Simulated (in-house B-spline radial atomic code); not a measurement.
# Fm⁹⁵⁺: excited configurations in jj coupling

Wanted: excitation energies of Fm⁹⁵⁺ as differences of total energies (ΔSCF).

Program: in-house B-spline radial atomic code version 1. Level of theory: Dirac-Hartree-Fock, average of configuration, Fermi nucleus, basis-set limit. These are calculated values, not measurements, unless marked.

**1. What is computed**

| Quantity | Value |
| --- | --- |
| element | fermium (Z = 100) |
| charge | +95 |
| electrons | 5 |
| configuration | 1s2 2s2 2p-1 |
| Hamiltonian | Dirac-Coulomb |
| nucleus | Fermi, rms radius 5.885 fm |

In configurations, a minus sign after the shell means j = l − 1/2 and a plus sign j = l + 1/2; the count of electrons follows.

The run's settings:

```ini
Z = 100
electrons = 5.0
configuration = 1s2 2s2 2p-1
hamiltonian = dirac
method = hf
spin_polarised = False
nucleus = fermi
rms_radius = 5.885171946257791
mass_number = 257
atomic_mass = 257.095105419
speed_of_light = 137.035999084
```

From the earlier run of the reference: total energy -16170.119274 hartree. Levels, eight at most:

| orbital | occupation | energy (eV) | <r> (bohr) |
| --- | --- | --- | --- |
| 1s1/2 | 2 | -156619.0 | 0.01196 |
| 2s1/2 | 2 | -39553.2 | 0.04803 |
| 2p1/2 | 1 | -39224.0 | 0.03811 |

**2. Run with 1s2 2s1 2p-1 3s1**

Changes to the settings of step 1:

```diff
@@ -2,3 +2,3 @@
 electrons = 5.0
-configuration = 1s2 2s2 2p-1
+configuration = 1s2 2s1 2p-1 3s1
 hamiltonian = dirac
```

Main fields of the result record, rounded:

```text
{
  "status": "converged",
  "scf [iteration, energy, orbital gradient]": [
    [1, -15319.2039349, 255.0],
    [2, -14808.924781, 84.3],
    [3, -15303.4529672, 14.7],
    [4, -15324.0317962, 9.54],
    [5, -15328.2256436, 2.73],
    [6, -15329.1648184, 2.19],
    [7, -15329.321817, 0.301],
    [8, -15329.3238209, 0.0488],
    [9, -15329.3241687, 0.00639],
    [10, -15329.32417, 0.00388],
    [11, -15329.3241701, 0.00106],
    [12, -15329.3241701, 0.000395],
    [13, -15329.3241701, 0.000104],
    [14, -15329.3241701, 2.07e-05],
    [15, -15329.3241701, 3.47e-06],
    [16, -15329.3241701, 3.18e-08]
  ],
  "energy [hartree]": {"total": -15329.3241701, "kinetic": 22352.6880489, "nuclear": -37945.4253815, "coulomb": 353.017553034, "exact_exchange": -89.604390608},
  "breit [hartree]": {"gaunt": 22.89062, "retardation": -0.8062767, "frequency_dependence": 0.07476789},
  "qed [hartree]": {"self_energy": 41.67211, "uehling": -12.56951, "wichmann_kroll": 0.7281712},
  "recoil [hartree]": 0.02880821,
  "total_with_corrections [hartree]": -15277.305477,
  "orbitals [hartree, bohr; first row names the columns]": [
    ["name", "occ", "eps", "<r>"],
    ["1s1/2", 2.0, -5769.7229, 0.011963],
    ["2s1/2", 1.0, -1371.2344, 0.044949],
    ["2p1/2", 1.0, -1450.3053, 0.037983],
    ["3s1/2", 1.0, -704.92548, 0.11875]
  ],
  "sum_r [bohr^k]": {"-1": 379.7185, "1": 0.2256052, "2": 0.02051665},
  "energy_minus_base [hartree]": 840.795104,
  "energy_minus_base_with_corrections [hartree]": 837.307398
}
```

It took 0.25 s on 1 thread, shared host.

energy_minus_base is the energy less that of the reference run.

**3. Run with 1s2 2s1 2p-1 5g+1**

Changes to the settings of step 2:

```diff
@@ -2,3 +2,3 @@
 electrons = 5.0
-configuration = 1s2 2s1 2p-1 3s1
+configuration = 1s2 2s1 2p-1 5g+1
 hamiltonian = dirac
```

Main fields:

```text
{
  "status": "converged",
  "scf [iteration, energy, orbital gradient]": [
    [1, -14892.0455736, 19.1],
    [2, -14901.8376177, 0.136],
    [3, -14901.8381136, 0.0674],
    [4, -14901.8382354, 0.0333],
    [5, -14901.8382751, 0.000334],
    [6, -14901.8382751, 5.55e-07]
  ],
  "energy [hartree]": {"total": -14901.8382751, "kinetic": 21669.7307603, "nuclear": -36807.0583156, "coulomb": 323.834263798, "exact_exchange": -88.344983611},
  "breit [hartree]": {"gaunt": 22.31238, "retardation": -0.7177397, "frequency_dependence": 0.06513948},
  "qed [hartree]": {"self_energy": 40.714, "uehling": -12.28405, "wichmann_kroll": 0.7127708},
  "recoil [hartree]": 0.02789412,
  "total_with_corrections [hartree]": -14851.0078802,
  "orbitals [hartree, bohr; first row names the columns]": [
    ["name", "occ", "eps", "<r>"],
    ["1s1/2", 2.0, -5777.8195, 0.011961],
    ["2s1/2", 1.0, -1468.6662, 0.047851],
    ["2p1/2", 1.0, -1456.8092, 0.037947],
    ["5g9/2", 1.0, -185.23449, 0.28389]
  ],
  "sum_r [bohr^k]": {"-1": 368.3282, "1": 0.393605, "2": 0.0930093},
  "energy_minus_base [hartree]": 1268.281,
  "energy_minus_base_with_corrections [hartree]": 1263.60499
}
```

Run time: 0.2 s. Hardware: 1 thread, shared host.

Radial density 4πr²n(r) and radial functions P(r) = rR(r):

| r (bohr) | 4πr²n | 2s1/2 | 2p1/2 | 5g9/2 |
| --- | --- | --- | --- | --- |
| 0.00102 | 32.61 | 1.5292 | 0.3251 | 0.0000 |
| 0.00147 | 49.49 | 1.8565 | 0.4458 | 0.0000 |
| 0.00211 | 71.73 | 2.1861 | 0.6159 | 0.0000 |
| 0.00302 | 97.95 | 2.4648 | 0.8586 | 0.0000 |
| 0.00434 | 123.8 | 2.5999 | 1.2126 | 0.0000 |
| 0.00624 | 139.6 | 2.4359 | 1.7157 | 0.0000 |
| 0.00896 | 134.3 | 1.7847 | 2.3943 | 0.0000 |
| 0.0129 | 105.4 | 0.4805 | 3.2355 | 0.0001 |
| 0.0185 | 69.73 | -1.3972 | 4.0813 | 0.0005 |
| 0.0266 | 49.62 | -3.3916 | 4.6194 | 0.0024 |
| 0.0382 | 42.87 | -4.5420 | 4.4047 | 0.0117 |
| 0.0548 | 27.55 | -4.0648 | 3.2559 | 0.0507 |
| 0.0787 | 8.281 | -2.3174 | 1.6525 | 0.1920 |
| 0.113 | 1.148 | -0.7324 | 0.4864 | 0.5955 |
| 0.162 | 1.937 | -0.1033 | 0.0659 | 1.3828 |
| 0.233 | 4.596 | -0.0045 | 0.0028 | 2.1386 |
| 0.335 | 3.332 | 0.0000 | 0.0000 | 1.8208 |
| 0.482 | 0.4321 | 0.0000 | 0.0000 | 0.6557 |
| 0.692 | 0.004880 | 0.0000 | 0.0000 | 0.0697 |
| 0.994 | 1.609e-06 | 0.0000 | 0.0000 | 0.0013 |

On the record's full grid the radial density has clear maxima near r = 0.0075, 0.28 bohr.

**4. 1s2 2s1 2p+1 6f-1**

Changes to the settings of step 3:

```diff
@@ -2,3 +2,3 @@
 electrons = 5.0
-configuration = 1s2 2s1 2p-1 5g+1
+configuration = 1s2 2s1 2p+1 6f-1
 hamiltonian = dirac
```

Main fields:

```text
{
  "status": "converged",
  "scf [iteration, energy, orbital gradient]": [
    [1, -14604.3312126, 19.4],
    [2, -14613.2820626, 0.104],
    [3, -14613.2822628, 0.0515],
    [4, -14613.2823122, 0.0256],
    [5, -14613.2823284, 0.000165],
    [6, -14613.2823284, 5.97e-08]
  ],
  "energy [hartree]": {"total": -14613.2823284, "kinetic": 20668.9526651, "nuclear": -35493.8520623, "coulomb": 299.75179998, "exact_exchange": -88.1347311446},
  "breit [hartree]": {"gaunt": 19.96502, "retardation": -0.7352537, "frequency_dependence": -0.3142075},
  "qed [hartree]": {"self_energy": 40.56391, "uehling": -12.08896, "wichmann_kroll": 0.6993034},
  "recoil [hartree]": 0.02937951,
  "total_with_corrections [hartree]": -14565.1631326,
  "orbitals [hartree, bohr; first row names the columns]": [
    ["name", "occ", "eps", "<r>"],
    ["1s1/2", 2.0, -5787.4577, 0.011954],
    ["2s1/2", 1.0, -1472.1477, 0.0478],
    ["2p3/2", 1.0, -1224.3252, 0.048397],
    ["6f5/2", 1.0, -130.27693, 0.48854]
  ],
  "sum_r [bohr^k]": {"-1": 355.1931, "1": 0.6086461, "2": 0.2771685},
  "energy_minus_base [hartree]": 1556.83695,
  "energy_minus_base_with_corrections [hartree]": 1549.44974
}
```

It took 0.2 s on 1 thread, shared host.

**5. Run with 1s2 2s1 2p-1 4d+1**

Changes to the settings of step 4:

```diff
@@ -2,3 +2,3 @@
 electrons = 5.0
-configuration = 1s2 2s1 2p+1 6f-1
+configuration = 1s2 2s1 2p-1 4d+1
 hamiltonian = dirac
```

Main fields:

```text
{
  "status": "converged",
  "scf [iteration, energy, orbital gradient]": [
    [1, -15000.6268826, 19.1],
    [2, -15010.3904084, 0.136],
    [3, -15010.3909126, 0.0672],
    [4, -15010.3910364, 0.0333],
    [5, -15010.3910768, 0.000336],
    [6, -15010.3910768, 5.28e-07]
  ],
  "energy [hartree]": {"total": -15010.3910768, "kinetic": 21786.8564723, "nuclear": -37041.6852479, "coulomb": 332.918108655, "exact_exchange": -88.4804098381},
  "breit [hartree]": {"gaunt": 22.32921, "retardation": -0.7234218, "frequency_dependence": 0.06635455},
  "qed [hartree]": {"self_energy": 40.72844, "uehling": -12.2835, "wichmann_kroll": 0.7127415},
  "recoil [hartree]": 0.02812694,
  "total_with_corrections [hartree]": -14959.5331277,
  "orbitals [hartree, bohr; first row names the columns]": [
    ["name", "occ", "eps", "<r>"],
    ["1s1/2", 2.0, -5775.4725, 0.011961],
    ["2s1/2", 1.0, -1466.6114, 0.047862],
    ["2p1/2", 1.0, -1454.6095, 0.037956],
    ["4d5/2", 1.0, -293.78742, 0.21259]
  ],
  "sum_r [bohr^k]": {"-1": 370.6745, "1": 0.3223321, "2": 0.05690609},
  "energy_minus_base [hartree]": 1159.7282,
  "energy_minus_base_with_corrections [hartree]": 1155.07975
}
```

Run time: 0.15 s. Hardware: 1 thread, shared host.

**6. Configuration 1s2 2s2 5p-1**

Changes to the settings of step 5:

```diff
@@ -2,3 +2,3 @@
 electrons = 5.0
-configuration = 1s2 2s1 2p-1 4d+1
+configuration = 1s2 2s2 5p-1
 hamiltonian = dirac
```

Main fields:

```text
{
  "status": "converged",
  "scf [iteration, energy, orbital gradient]": [
    [1, -14926.0292367, 14.3],
    [2, -14935.002687, 0.0467],
    [3, -14935.0027331, 0.0235],
    [4, -14935.0027448, 0.0119],
    [5, -14935.0027488, 9.81e-05],
    [6, -14935.0027488, 3.84e-07]
  ],
  "energy [hartree]": {"total": -14935.0027488, "kinetic": 21762.7946235, "nuclear": -36920.4523719, "coulomb": 330.985376782, "exact_exchange": -108.330377131},
  "breit [hartree]": {"gaunt": 20.77135, "retardation": -0.5260146, "frequency_dependence": 0.07642655},
  "qed [hartree]": {"self_energy": 43.56541, "uehling": -13.09749, "wichmann_kroll": 0.7541499},
  "recoil [hartree]": 0.0316212,
  "total_with_corrections [hartree]": -14883.4272922,
  "orbitals [hartree, bohr; first row names the columns]": [
    ["name", "occ", "eps", "<r>"],
    ["1s1/2", 2.0, -5784.2452, 0.011951],
    ["2s1/2", 2.0, -1468.7856, 0.047836],
    ["5p1/2", 1.0, -206.28617, 0.33676]
  ],
  "sum_r [bohr^k]": {"-1": 369.4821, "1": 0.4563337, "2": 0.1344323},
  "energy_minus_base [hartree]": 1235.11653,
  "energy_minus_base_with_corrections [hartree]": 1231.18558
}
```

Wall time 0.11 s (1 thread, shared host).

**7. Configuration 1s2 2s2 2p+1**

Changes to the settings of step 6:

```diff
@@ -2,3 +2,3 @@
 electrons = 5.0
-configuration = 1s2 2s2 5p-1
+configuration = 1s2 2s2 2p+1
 hamiltonian = dirac
```

Main fields:

```text
{
  "status": "converged",
  "scf [iteration, energy, orbital gradient]": [
    [1, -15930.0344887, 14.2],
    [2, -15938.8509876, 0.0261],
    [3, -15938.8511126, 0.0133],
    [4, -15938.8511441, 0.00677],
    [5, -15938.8511546, 0.000121],
    [6, -15938.8511546, 6.83e-07]
  ],
  "energy [hartree]": {"total": -15938.8511546, "kinetic": 22783.854677, "nuclear": -39011.4216563, "coulomb": 401.645630894, "exact_exchange": -112.929806229},
  "breit [hartree]": {"gaunt": 22.47541, "retardation": -0.9837531, "frequency_dependence": -0.2767476},
  "qed [hartree]": {"self_energy": 43.92663, "uehling": -13.07385, "wichmann_kroll": 0.7531111},
  "recoil [hartree]": 0.03219997,
  "total_with_corrections [hartree]": -15885.9981522,
  "orbitals [hartree, bohr; first row names the columns]": [
    ["name", "occ", "eps", "<r>"],
    ["1s1/2", 2.0, -5764.1046, 0.011955],
    ["2s1/2", 2.0, -1455.8827, 0.047973],
    ["2p3/2", 1.0, -1210.1607, 0.048607]
  ],
  "sum_r [bohr^k]": {"-1": 390.3912, "1": 0.168463, "2": 0.008855731},
  "energy_minus_base [hartree]": 231.26812,
  "energy_minus_base_with_corrections [hartree]": 228.614722
}
```

It took 0.09 s on 1 thread, shared host.

**8. The excitation energies**

| net move | configuration | energy above the reference (eV) | with Breit, QED, recoil (eV) | largest <r> (bohr) |
| --- | --- | --- | --- | --- |
| 2p1/2 → 2p3/2 | 1s2 2s2 2p+1 | 6293.13 | 6220.92 | 0.0486 |
| 2s → 3s | 1s2 2s1 2p-1 3s1 | 22879.2 | 22784.3 | 0.119 |
| 2s → 4d5/2 | 1s2 2s1 2p-1 4d+1 | 31557.8 | 31431.3 | 0.213 |
| 2p1/2 → 5p1/2 | 1s2 2s2 5p-1 | 33609.2 | 33502.3 | 0.337 |
| 2s → 5g9/2 | 1s2 2s1 2p-1 5g+1 | 34511.7 | 34384.4 | 0.284 |
| 2p1/2, 2s → 2p3/2, 6f5/2 | 1s2 2s1 2p+1 6f-1 | 42363.7 | 42162.7 | 0.489 |

**Reading.** The lowest of them is 2p1/2 → 2p3/2 at 6293.13 eV and the highest 2p1/2, 2s → 2p3/2, 6f5/2 at 42363.7 eV. 1 of them lies more than 2 % above the ionisation threshold that Koopmans' theorem gives (39224.0 eV), where such states can decay by emitting an electron. Two partly filled shells share a symmetry and can mix in the average, which may lower the energy, for: 2s → 3s. These are averages over configurations, without correlation, not spectroscopic levels.
